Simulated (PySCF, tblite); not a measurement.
# C₂₀H₁₄: electronic excitations, NMR shifts, part 2 of 2

tblite 0.8.0 and PySCF 2.14.0. Atoms count from 0.

### 5 NMR shifts: GIAO PBE/pcSseg-1

The job: settings as JSON, then the geometry in Å.

```
{"job": {"kind": "nmr", "basis": "pcSseg-1", "pop": false, "xc": "PBE"}, "charge": 0, "multiplicity": 1}
C      1.547168     1.860836    -1.464479
C      0.223577     1.797466    -1.538740
C     -0.635147     0.836051    -0.828868
C     -1.579071     1.314436     0.046751
C     -2.456436     0.456056     0.735800
C     -3.419100     0.934660     1.648700
C     -4.258451     0.069570     2.292238
C     -4.177405    -1.311045     2.049875
C     -3.258688    -1.805322     1.167267
C     -2.374957    -0.939485     0.490247
C     -1.421216    -1.407520    -0.433198
C     -0.554101    -0.556784    -1.074308
C      0.393333    -1.115890    -2.051688
C      1.717062    -1.049530    -1.977248
C      2.487982    -0.397223    -0.908392
C      3.370368    -1.169930    -0.159155
C      4.144010    -0.602584     0.834779
C      4.064836     0.759542     1.074746
C      3.212523     1.540580     0.318552
C      2.408033     0.975208    -0.666424
H      2.066218     2.668664    -1.967635
H     -0.310316     2.554889    -2.101438
H     -1.648833     2.379874     0.223129
H     -3.479000     1.998558     1.830652
H     -4.991166     0.440512     2.993940
H     -4.848999    -1.979101     2.568981
H     -3.193835    -2.867451     0.976737
H     -1.367783    -2.470019    -0.631505
H     -0.062103    -1.692999    -2.848513
H      2.313964    -1.574411    -2.714300
H      3.435892    -2.230198    -0.360363
H      4.815237    -1.219356     1.413601
H      4.673942     1.213507     1.842190
H      3.154397     2.606192     0.491839
```

With the program's defaults for keys left out, this is: GIAO PBE/pcSseg-1 NMR shielding, non-relativistic, gas phase.

Standard output:

```text
start: PBE on a coarse grid of 28658 points
cycle   1  E = -769.1161091037  dE =  3.273e+00  |g| = 7.806e-01  |ddm| = 6.618e+00
cycle   2  E = -769.0128678503  dE =  1.032e-01  |g| = 1.000e+00  |ddm| = 2.534e+00
cycle   3  E = -769.2915608881  dE = -2.787e-01  |g| = 1.181e-01  |ddm| = 1.758e+00
cycle   4  E = -769.2937559942  dE = -2.195e-03  |g| = 7.160e-02  |ddm| = 2.733e-01
cycle   5  E = -769.2949728590  dE = -1.217e-03  |g| = 3.083e-02  |ddm| = 1.139e-01
cycle   6  E = -769.2952069216  dE = -2.341e-04  |g| = 1.035e-02  |ddm| = 4.272e-02
cycle   7  E = -769.2952302354  dE = -2.331e-05  |g| = 3.143e-03  |ddm| = 1.262e-02
final grid: 267522 points
cycle   8  E = -769.4597426208  dE = -8.732e-05  |g| = 1.944e-02  |ddm| = 1.592e-01
cycle   9  E = -769.4595095042  dE =  2.331e-04  |g| = 3.458e-02  |ddm| = 7.627e-02
cycle  10  E = -769.4598073967  dE = -2.979e-04  |g| = 1.188e-02  |ddm| = 5.279e-02
cycle  11  E = -769.4598492716  dE = -4.187e-05  |g| = 1.441e-03  |ddm| = 1.409e-02
cycle  12  E = -769.4598491695  dE =  1.020e-07  |g| = 7.253e-04  |ddm| = 2.233e-03
cycle  13  E = -769.4598499021  dE = -7.326e-07  |g| = 1.625e-04  |ddm| = 9.083e-04
cycle  14  E = -769.4598495181  dE =  3.840e-07  |g| = 5.598e-05  |ddm| = 2.745e-04
converged SCF energy = -769.4598495181

GIAO shielding tensors (ppm)
atom      isotropic    diamagn.    paramagn.     s11        s22        s33       span
  0 C       39.881     252.938    -213.057    -62.392     45.551    136.482    198.874
  1 C       41.000     254.414    -213.414    -60.721     47.372    136.349    197.070
  2 C       41.944     257.250    -215.306    -49.135     20.403    154.564    203.699
  3 C       51.510     251.810    -200.301    -34.368     41.408    147.488    181.856
  4 C       48.922     255.288    -206.366    -21.603    -19.236    187.604    209.207
  5 C       51.116     244.841    -193.725    -45.756     42.772    156.332    202.088
  6 C       53.394     253.083    -199.689    -51.361     41.135    170.408    221.769
  7 C       53.373     253.099    -199.726    -51.416     41.140    170.394    221.811
  8 C       51.081     244.873    -193.792    -45.825     42.761    156.308    202.134
  9 C       48.919     255.291    -206.372    -21.608    -19.232    187.598    209.206
 10 C       51.515     251.867    -200.352    -34.346     41.392    147.499    181.845
 11 C       41.952     257.251    -215.299    -49.103     20.355    154.606    203.709
 12 C       40.964     254.430    -213.466    -60.805     47.369    136.328    197.134
 13 C       39.829     252.952    -213.122    -62.436     45.464    136.459    198.895
 14 C       40.732     256.083    -215.351    -51.177     16.801    156.571    207.747
 15 C       51.426     247.732    -196.306    -48.355     37.946    164.688    213.042
 16 C       52.933     253.053    -200.120    -53.742     39.943    172.599    226.341
 17 C       52.936     253.068    -200.132    -53.733     39.944    172.597    226.330
 18 C       51.431     247.674    -196.243    -48.353     37.935    164.710    213.063
 19 C       40.724     256.055    -215.331    -51.170     16.742    156.600    207.770
 20 H       24.322      30.011      -5.689     22.474     24.826     25.666      3.192
 21 H       24.197      30.624      -6.428     21.855     24.787     25.948      4.093
 22 H       23.988      36.492     -12.504     19.033     23.151     29.779     10.746
 23 H       23.784      32.287      -8.503     19.153     23.615     28.584      9.431
 24 H       24.019      27.662      -3.643     20.012     24.913     27.131      7.119
 25 H       24.019      27.674      -3.655     20.014     24.909     27.136      7.122
 26 H       23.783      32.307      -8.524     19.153     23.612     28.584      9.431
 27 H       23.988      36.507     -12.518     19.036     23.154     29.775     10.740
 28 H       24.194      30.651      -6.457     21.854     24.780     25.949      4.095
 29 H       24.323      30.034      -5.712     22.475     24.822     25.670      3.195
 30 H       24.386      33.014      -8.628     20.987     23.307     28.864      7.877
 31 H       24.341      29.052      -4.712     21.187     25.027     26.808      5.622
 32 H       24.340      29.040      -4.701     21.187     25.027     26.806      5.619
 33 H       24.385      32.991      -8.606     20.987     23.309     28.860      7.873
```

Run time: 64 s. Hardware: 1 thread of Arm Neoverse N1, shared host; peak memory 0.63 GiB.

Shifts follow as δ = σ(reference) − σ, with reference shieldings (ppm) from runs at the same level and on the same kind of geometry: 1H TMS 31.64, 13C TMS 182.6. The references are single molecules in the gas phase. Atoms listed in one row are averaged.

```csv
atoms,environment,σ (ppm),δ (ppm)
"C0, C13",alkene CH,39.9,142.8
"C14, C19",substituted aromatic carbon,40.7,141.9
"C1, C12",alkene CH,41.0,141.6
"C2, C11",substituted aromatic carbon,41.9,140.7
"C4, C9",ring-fusion aromatic carbon,48.9,133.7
"C5, C8",aromatic CH,51.1,131.5
"C15, C18",aromatic CH,51.4,131.2
"C3, C10",aromatic CH,51.5,131.1
"C16, C17",aromatic CH,52.9,129.7
"C6, C7",aromatic CH,53.4,129.2
"H23, H26",hydrogen on an aromatic CH,23.78,7.86
"H22, H27",hydrogen on an aromatic CH,23.99,7.65
"H24, H25",hydrogen on an aromatic CH,24.02,7.62
"H21, H28",hydrogen on an alkene CH,24.20,7.44
"H20, H29",hydrogen on an alkene CH,24.32,7.32
"H31, H32",hydrogen on an aromatic CH,24.34,7.30
"H30, H33",hydrogen on an aromatic CH,24.39,7.25
```

Ring of atoms C0, C1, C2, C11, C12, C13, C14, C19: NICS(0) 1.9, NICS(1) -2.9, NICS(1)zz 6.2 ppm (means of both faces).

The two faces differ (NICS(1)zz 2.4 and 10.1 ppm).

Ring of atoms C2, C3, C4, C9, C10, C11: NICS(0) -8.5, NICS(1) -11.2, NICS(1)zz -27.1 ppm (means of both faces).

Ring of atoms C4, C5, C6, C7, C8, C9: NICS(0) -8.1, NICS(1) -11.1, NICS(1)zz -27.3 ppm (means of both faces).

### 6 Results

What follows sums up all 2 parts.

```
                                                              quantity                                                                     value
                             strongest single infrared mode (GFN2-xTB)                                                     3037 cm⁻¹, 106 km/mol
                                          zero-point energy (GFN2-xTB)                                                            166.4 kcal/mol
                                           lowest singlet (PBE/6-31G*)                                               3.61 eV (343 nm), f = 0.003
                              brightest single state of those computed                                               state 3, 3.88 eV, f = 0.111
                                                        lowest triplet                                                                   2.82 eV
                                     vertical electron affinity (ΔSCF)                          -0.29 eV (unbound: the value hangs on the basis)
                                 surface potential, least and greatest                                                        -0.79 V and 0.77 V
13C shifts against TMS (PBE/pcSseg-1, means over atoms taken as alike)  142.8, 141.9, 141.6, 140.7, 133.7, 131.5, 131.2, 131.1, 129.7, 129.2 ppm
 1H shifts against TMS (PBE/pcSseg-1, means over atoms taken as alike)                              7.86, 7.65, 7.62, 7.44, 7.32, 7.30, 7.25 ppm
```

In words: All 96 modes are real, so the xTB geometry is a minimum. GFN2-xTB is a fitted tight-binding method: band positions and strengths are rough. Its intensities can rank the bands wrongly. The lowest singlet, at 3.61 eV, is HOMO−1→LUMO 0.65, HOMO→LUMO+1 0.34 and is weak; of the 8 states computed, the strongest absorption comes from state 3 at 3.88 eV. The lowest triplet lies 0.79 eV below the lowest singlet (triplets in Tamm-Dancoff, singlets in full TDDFT). At PBE/6-31G*, counted by nearest atom on the grid, the HOMO lies on 4 C atoms about 13 % each; 4 C atoms about 6 % each, the LUMO on 4 C atoms about 12 % each; 4 C atoms about 6 % each. NICS(1)zz of -27 ppm above the planar ring from C2 marks a diatropic (aromatic) ring current. NICS(1)zz of -27 ppm above the planar ring from C4 marks a diatropic (aromatic) ring current.
